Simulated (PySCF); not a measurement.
# RuO4 (-4): ligand-field states, part 3 of 3

PySCF 2.14.0. Atoms count from 0.

## 8. Ligand-field states: state-averaged CASSCF (angle to the S4 axis at 80°) in water

What the job is given:

```
{"job": {"kind": "lf", "basis": {"metal": "x2c-TZVPall", "ligand": "x2c-SVPall"}, "nevpt": true, "solvent": "water", "reuse": true}, "charge": -4, "metal": "Ru", "open_shell": "d4"}
Ru     0.000000     0.000000     0.000000
O      1.295237     1.295237     0.322986
O     -1.295237    -1.295237     0.322986
O     -1.295237     1.295237    -0.322986
O      1.295237    -1.295237    -0.322986
```

Level: state-averaged CASSCF of the metal d shell, SC-NEVPT2 on the averaged canonical orbitals, state-interaction spin-orbit coupling.

Standard output:

```text
basis functions 119, electrons 80, active (4e, 5o)
start from the orbitals of the previous structure
stage 1: DIIS on the effective Fock matrix, level shift 0.30
cycle   1  E = -4825.1783838765  dE = -4.825e+03  max|g| = 5.468e+00
cycle   2  E = -4827.1542461203  dE = -1.976e+00  max|g| = 4.542e-01
cycle   3  E = -4827.3178940792  dE = -1.636e-01  max|g| = 1.921e-01
cycle   4  E = -4827.3415585356  dE = -2.366e-02  max|g| = 7.940e-02
cycle   5  E = -4827.3479059800  dE = -6.347e-03  max|g| = 4.442e-02
cycle   6  E = -4827.3496918999  dE = -1.786e-03  max|g| = 2.381e-02
cycle   7  E = -4827.3502600096  dE = -5.681e-04  max|g| = 1.205e-02
cycle   8  E = -4827.3504742849  dE = -2.143e-04  max|g| = 6.945e-03
cycle   9  E = -4827.3505526744  dE = -7.839e-05  max|g| = 4.093e-03
cycle  10  E = -4827.3505836488  dE = -3.097e-05  max|g| = 2.813e-03
...
cycle  32  E = -4827.3506074432  dE = -3.714e-09  max|g| = 4.603e-05
cycle  33  E = -4827.3506074456  dE = -2.434e-09  max|g| = 4.353e-05
cycle  34  E = -4827.3506074471  dE = -1.520e-09  max|g| = 3.939e-05
cycle  35  E = -4827.3506074481  dE = -9.650e-10  max|g| = 2.644e-05
cycle  36  E = -4827.3506074487  dE = -6.430e-10  max|g| = 1.919e-05
cycle  37  E = -4827.3506074492  dE = -4.093e-10  max|g| = 1.449e-05
cycle  38  E = -4827.3506074493  dE = -1.710e-10  max|g| = 1.697e-05
cycle  39  E = -4827.3506074492  dE =  1.664e-10  max|g| = 1.926e-05
cycle  40  E = -4827.3506074491  dE =  9.277e-11  max|g| = 2.064e-05
stage 2: quasi-Newton rotations from the point of smallest gradient
cycle  42  E = -4827.3506074498  dE = -6.639e-10  max|g| = 7.020e-06
converged average energy = -4827.3506074498

 mult deg   label        CASSCF/cm-1   NEVPT2/cm-1
   3   2   3E                  0.0           0.0
   5   1   5B2             -6969.1        2224.4
   3   1   3A2              3788.1        4395.8
   1   1   1A1              6284.2        4778.1
   1   2   1E               7412.1        6768.0
   1   1   1B1              9827.0        9196.3
   3   1   3B2              7218.1       13228.5
   1   1   1B2             11687.2       13301.1
   3   1   3A1              7522.0       13717.5
   3   1   3A2             11957.0       14551.2
   3   2   3E               9654.4       15121.4
   3   1   3B2              8799.0       15438.8
   1   1   1A1             11556.4       16178.9
   1   1   1B2             18524.8       17329.2
   3   1   3B1             17975.7       19761.5
   1   2   1E              16554.9       20485.0
   1   1   1A2             18958.7       20962.5
   3   2   3E              16582.0       21616.6
   1   1   1A1             22632.1       23722.7
   1   1   1B1             23265.0       26724.2
   1   2   1E              22937.7       26771.4
   3   2   3E              22632.7       31118.8
   1   1   1A1             27916.3       33882.5
   3   1   3A2             26924.8       35488.9
   1   2   1E              31777.7       37602.1
   3   1   3A2             37983.2       37717.0
   3   2   3E              38267.5       38425.0
   1   1   1B1             37302.1       40906.8
   5   1   5B1             31853.0       41446.6
   1   1   1A2             42236.4       41605.2
   1   1   1B2             38240.0       42260.3
   5   2   5E              36067.4       42591.2
   1   2   1E              45469.7       44206.4
   1   1   1A1             48516.1       49486.6
   3   1   3A2             45867.1       51603.2
   3   1   3B1             45960.0       51830.3
   3   1   3B1             47414.7       52092.6
   3   2   3E              48153.5       52713.4
   3   1   3A1             50292.5       52933.8
   3   2   3E              51609.9       54206.0
   3   2   3E              51872.1       54449.9
   3   1   3B2             51824.3       54572.9
   1   1   1A2             53881.6       56831.4
   1   1   1B1             53499.4       57310.6
   1   1   1A1             59038.9       57407.3
   1   2   1E              56114.1       58002.6
   1   1   1B2             60195.2       59681.7
   5   1   5A1             48193.0       59792.0
   1   2   1E              59751.9       60315.8
   3   1   3B2             59638.7       64953.2
   3   2   3E              60156.1       68591.2
   3   1   3B2             68257.9       69203.9
   3   1   3A1             60653.0       69660.7
   1   1   1B2             65441.9       70992.9
   3   1   3A1             64614.6       71944.7
   3   1   3B1             68388.0       71965.9
   1   1   1B2             74844.2       72695.3
   1   2   1E              67796.0       74065.5
   1   1   1B1             73014.0       75772.1
   3   1   3A2             76422.6       77106.9

spin-orbit levels / cm-1
      0.00  x1  3E 0.95 5B2 0.04
     84.31  x1  3E 0.99
    315.27  x1  3E 0.91 5B2 0.07
    315.30  x1  3E 0.91 5B2 0.07
    336.13  x1  3E 0.82 5B2 0.13
    595.25  x1  3E 0.84 5B2 0.16
   2908.17  x1  5B2 0.96 3E 0.04
   2966.57  x2  5B2 0.92 3E 0.07
   3097.01  x1  5B2 0.86 3E 0.11
   3158.16  x1  5B2 0.83 3E 0.16
   4898.38  x2  3A2 0.94 1E 0.04
   4951.59  x1  3A2 0.80 1A1 0.14 3E 0.04
   5485.45  x1  1A1 0.80 3A2 0.17
   7380.74  x1  1E 0.94 3A2 0.05
   7380.77  x1  1E 0.94 3A2 0.05
   9718.45  x1  1B1 0.96
  13766.40  x2  3B2 0.98
  13805.04  x1  3B2 0.99
  13811.84  x1  1B2 0.94 3E 0.06
  14279.73  x1  3A1 0.99
  14295.08  x2  3A1 0.98
  14992.57  x1  3A2 0.89 3E 0.08
  15056.53  x2  3A2 0.91 3E 0.07
  15460.75  x1  3E 0.86 1B2 0.06 1B2 0.05
  15711.54  x1  3E 0.97
  15714.16  x2  3E 0.89 3A2 0.07
  15797.18  x1  3E 0.99
  15821.81  x1  3E 0.87 3A2 0.08
  15997.41  x1  3B2 0.99
  15997.76  x2  3B2 0.95
```

Wall time 10 s (1 thread of Arm Neoverse V1, shared host); peak memory 0.32 GiB.

Warnings kept with the result: an active orbital is not mainly the metal shell.


## 9. Ligand-field states: state-averaged CASSCF (angle to the S4 axis at 90°) in water

What the job is given:

```
{"job": {"kind": "lf", "basis": {"metal": "x2c-TZVPall", "ligand": "x2c-SVPall"}, "nevpt": true, "solvent": "water", "reuse": true}, "charge": -4, "metal": "Ru", "open_shell": "d4"}
Ru     0.000000     0.000000     0.000000
O      1.315219     1.315219     0.000000
O     -1.315219    -1.315219     0.000000
O     -1.315219     1.315219     0.000000
O      1.315219    -1.315219     0.000000
```

Method: state-averaged CASSCF of the metal d shell, SC-NEVPT2 on the averaged canonical orbitals, state-interaction spin-orbit coupling.

Standard output:

```text
basis functions 119, electrons 80, active (4e, 5o)
start from the orbitals of the previous structure
stage 1: DIIS on the effective Fock matrix, level shift 0.30
cycle   1  E = -4823.6825578978  dE = -4.824e+03  max|g| = 9.761e+00
cycle   2  E = -4826.9820544103  dE = -3.299e+00  max|g| = 7.267e-01
cycle   3  E = -4827.2539735910  dE = -2.719e-01  max|g| = 2.777e-01
cycle   4  E = -4827.2894108856  dE = -3.544e-02  max|g| = 1.038e-01
cycle   5  E = -4827.3057340152  dE = -1.632e-02  max|g| = 5.492e-02
cycle   6  E = -4827.3093041580  dE = -3.570e-03  max|g| = 3.385e-02
cycle   7  E = -4827.3107059289  dE = -1.402e-03  max|g| = 1.652e-02
cycle   8  E = -4827.3113520767  dE = -6.461e-04  max|g| = 1.099e-02
cycle   9  E = -4827.3116575602  dE = -3.055e-04  max|g| = 8.347e-03
cycle  10  E = -4827.3118211809  dE = -1.636e-04  max|g| = 6.638e-03
...
cycle  72  E = -4827.3348043707  dE = -5.656e-05  max|g| = 2.712e-03
cycle  73  E = -4827.3348297173  dE = -2.535e-05  max|g| = 1.268e-03
cycle  74  E = -4827.3348382988  dE = -8.581e-06  max|g| = 9.211e-04
cycle  75  E = -4827.3348405245  dE = -2.226e-06  max|g| = 4.564e-04
cycle  76  E = -4827.3348414198  dE = -8.952e-07  max|g| = 3.652e-04
cycle  77  E = -4827.3348417292  dE = -3.094e-07  max|g| = 1.567e-04
cycle  78  E = -4827.3348418050  dE = -7.582e-08  max|g| = 6.503e-05
cycle  79  E = -4827.3348418299  dE = -2.486e-08  max|g| = 5.158e-05
cycle  80  E = -4827.3348418415  dE = -1.160e-08  max|g| = 2.833e-05
cycle  81  E = -4827.3348418458  dE = -4.339e-09  max|g| = 1.322e-05
cycle  82  E = -4827.3348418472  dE = -1.402e-09  max|g| = 8.283e-06
converged average energy = -4827.3348418472

 mult deg   label        CASSCF/cm-1   NEVPT2/cm-1
   1   1   1A1g                0.0           0.0
   3   2   3Eg           -134844.3       13456.8
   1   2   1Eg            -31122.8       13834.9
   3   1   3F            -137735.0       16574.2
   3   2   3Eg            -36957.9       16813.9
   1   1   1A1g           -43030.1       17715.6
   1   1   1B2g           -16246.1       19187.3
   1   2   1Eg           -127868.5       19228.4
   1   1   1I            -125809.2       20007.1
   1   1   1G            -132443.0       20788.8
   1   1   1I            -125240.9       21944.8
   5   1   5D            -138052.4       23682.7
   3   2   3Eg            -20999.4       24242.4
   1   2   1Eg            -14341.6       24623.4
   3   1   3B2g           -42290.0       27296.9
   3   1   3A2g           -22222.5       28196.6
   1   1   1B2g           -35640.0       30925.1
   3   1   3H            -118669.1       32213.6
   1   1   1G            -123213.4       32305.7
   3   1   3G            -128116.9       33379.4
   3   1   3G            -126471.6       33767.4
   3   1   3F            -115541.6       34023.6
   1   1   1I            -114540.1       34440.0
   3   2   3Eg           -126922.7       35560.3
   3   1   3F            -124809.3       35633.0
   1   1   1I            -119228.8       36577.1
   1   2   1Eg           -111099.2       37083.3
   3   2   3Eg           -113844.1       37291.9
   1   1   1G            -114353.6       37327.0
   1   1   1B1g            -8707.3       37338.1
   1   1   1F            -113196.4       38268.8
   3   1   3F            -112916.9       38596.2
   1   2   1Eg           -122460.2       39728.7
   1   1   1A1g           -13374.8       41137.5
   3   2   3Eg           -111212.5       41603.2
   1   1   1G            -107571.8       42548.6
   1   2   1Eg           -107383.7       45844.6
   5   2   5Eg           -115197.2       46050.7
   5   1   5B2g          -117584.4       46306.3
   3   2   3Eg            -97369.8       46666.5
   3   1   3B2g          -110562.2       49317.0
   3   1   3H            -107584.5       49667.8
   3   2   3Eg           -106181.9       50044.4
   1   2   1Eg            -91171.1       50733.9
   3   1   3G            -102709.6       52080.9
   1   1   1B2g          -106616.9       52100.8
   3   1   3A1g          -100613.3       52232.4
   1   1   1F             -97516.0       53674.7
   3   2   3Eg           -104417.3       53676.4
   3   1   3B1g          -102734.3       54878.6
   1   2   1Eg           -102944.2       55168.8
   3   2   3Eg           -109024.4       56905.3
   1   1   1D             -90435.5       56939.1
   1   1   1D            -108899.6       59742.4
   1   1   1I             -89921.1       59823.2
   1   1   1F             -87928.2       60515.6
   1   2   1Eg           -100653.5       62219.0
   3   1   3F             -96856.4       62575.1
   3   1   3F             -93946.5       62739.4
   1   1   1G             -81984.8       65203.8

spin-orbit levels / cm-1
      0.00  x1  1A1g 0.99
  13080.04  x1  3Eg 0.99
  13085.72  x1  3Eg 0.99
  13400.52  x1  3Eg 0.97
  13400.87  x1  3Eg 0.97
  13663.53  x1  3Eg 0.94 3F 0.05
  13857.59  x1  1Eg 0.98
  13858.86  x1  1Eg 0.98
  13883.21  x1  3Eg 0.99
  15748.38  x1  3Eg 0.73 1A1g 0.26
  16537.18  x1  3Eg 1.00
  16642.01  x1  3F 0.93
  16642.02  x1  3F 0.93
  16705.29  x1  3F 0.93 3Eg 0.04
  16886.25  x1  3Eg 0.97
  16887.55  x1  3Eg 0.97
  17009.74  x1  3Eg 0.89 1B2g 0.11
  17193.56  x1  3Eg 0.99
  18560.23  x1  1A1g 0.74 3Eg 0.26
  19381.62  x1  1Eg 0.97
  19382.19  x1  1Eg 0.97
  19480.73  x1  1B2g 0.87 3Eg 0.11
  20142.12  x1  1I 0.98
  20884.38  x1  1G 0.99
  22041.84  x1  1I 0.99
  23732.94  x1  5D 0.76 3Eg 0.22
  23740.78  x1  5D 0.96
  23740.81  x1  5D 0.96
  23745.80  x1  5D 0.99
  23746.11  x1  5D 0.99
```

Wall time 15 s (1 thread of Arm Neoverse V1, shared host); peak memory 0.33 GiB.

Warnings kept with the result: an active orbital is not mainly the metal shell.

An active orbital is only 37 % metal, under the run's own bar for a metal shell, so levels, ζ, ground spin and magnetism of this run may not be those of the metal's shell and are not read here.

## 10. The runs side by side

From the NEVPT2 states (cm⁻¹; the spread is that of the fitted one-electron ligand-field levels):

```
step                     setting  ground state   next state  orbital spread  Racah B    ζ  μ(eff), 300 K
   2                    as given           1A1  3T1 at 9291           12784      438  837           0.56
   3  angle to the S4 axis at 45           1A1  3B2 at 1502           19841      411  831           0.79
   4  angle to the S4 axis at 50           1A1  3A2 at 5452           16037      448  836           0.58
   5  angle to the S4 axis at 60           1A1  5B2 at 6402           19290      449  836           0.57
   6  angle to the S4 axis at 65           1A1  5B2 at 2554           26974      475  836           0.70
   7  angle to the S4 axis at 72           5B2    3E at 249           38924      494  845           3.65
```

## 11. Results

This closing draws on all 3 parts.

| quantity | value |
| --- | --- |
| spin-orbit constant ζ (step 2, state-averaged CASSCF in water) | 837 cm⁻¹ |
| ground multiplicity, μ(eff) at 300 K (step 2, 4 donors at 1.86 Å) | 1, 0.56 μB |
| ground multiplicity, μ(eff) at 300 K (step 3, 4 donors at 1.86 Å) | 1, 0.79 μB |
| ground multiplicity, μ(eff) at 300 K (step 4, 4 donors at 1.86 Å) | 1, 0.58 μB |
| ground multiplicity, μ(eff) at 300 K (step 5, 4 donors at 1.86 Å) | 1, 0.57 μB |
| ground multiplicity, μ(eff) at 300 K (step 6, 4 donors at 1.86 Å) | 1, 0.70 μB |
| ground multiplicity, μ(eff) at 300 K (step 7, 4 donors at 1.86 Å) | 5, 3.65 μB |

**Reading.** In step 2, χT goes from 0.00 at 2 K to 0.04 cm³ K/mol at 300 K: the ground level is non-magnetic, and only a small temperature-independent term remains. In step 3 the ground spin is not settled: NEVPT2 puts multiplicity 1 lowest, 1502 cm⁻¹ below multiplicity 3, and CASSCF favours 3. In step 6 the ground spin is not settled: NEVPT2 puts multiplicity 1 lowest, 2554 cm⁻¹ below multiplicity 5, and CASSCF favours 5. In step 7 the ground spin is not settled: NEVPT2 puts multiplicity 5 lowest, 249 cm⁻¹ below multiplicity 3, within the method's error. Steps 8, 9 are set aside: its active space failed the test for the metal's shell. The spread of the ligand-field levels runs from 12784 cm⁻¹ (as given) to 38924 cm⁻¹ (angle to the S4 axis at 72); μ(eff) at 300 K: 0.56 to 3.65 μB; the ground multiplicity changes (1, 5). The bonding is strongly covalent, and an active space of the metal's shell alone is small for it, so these values are rough.
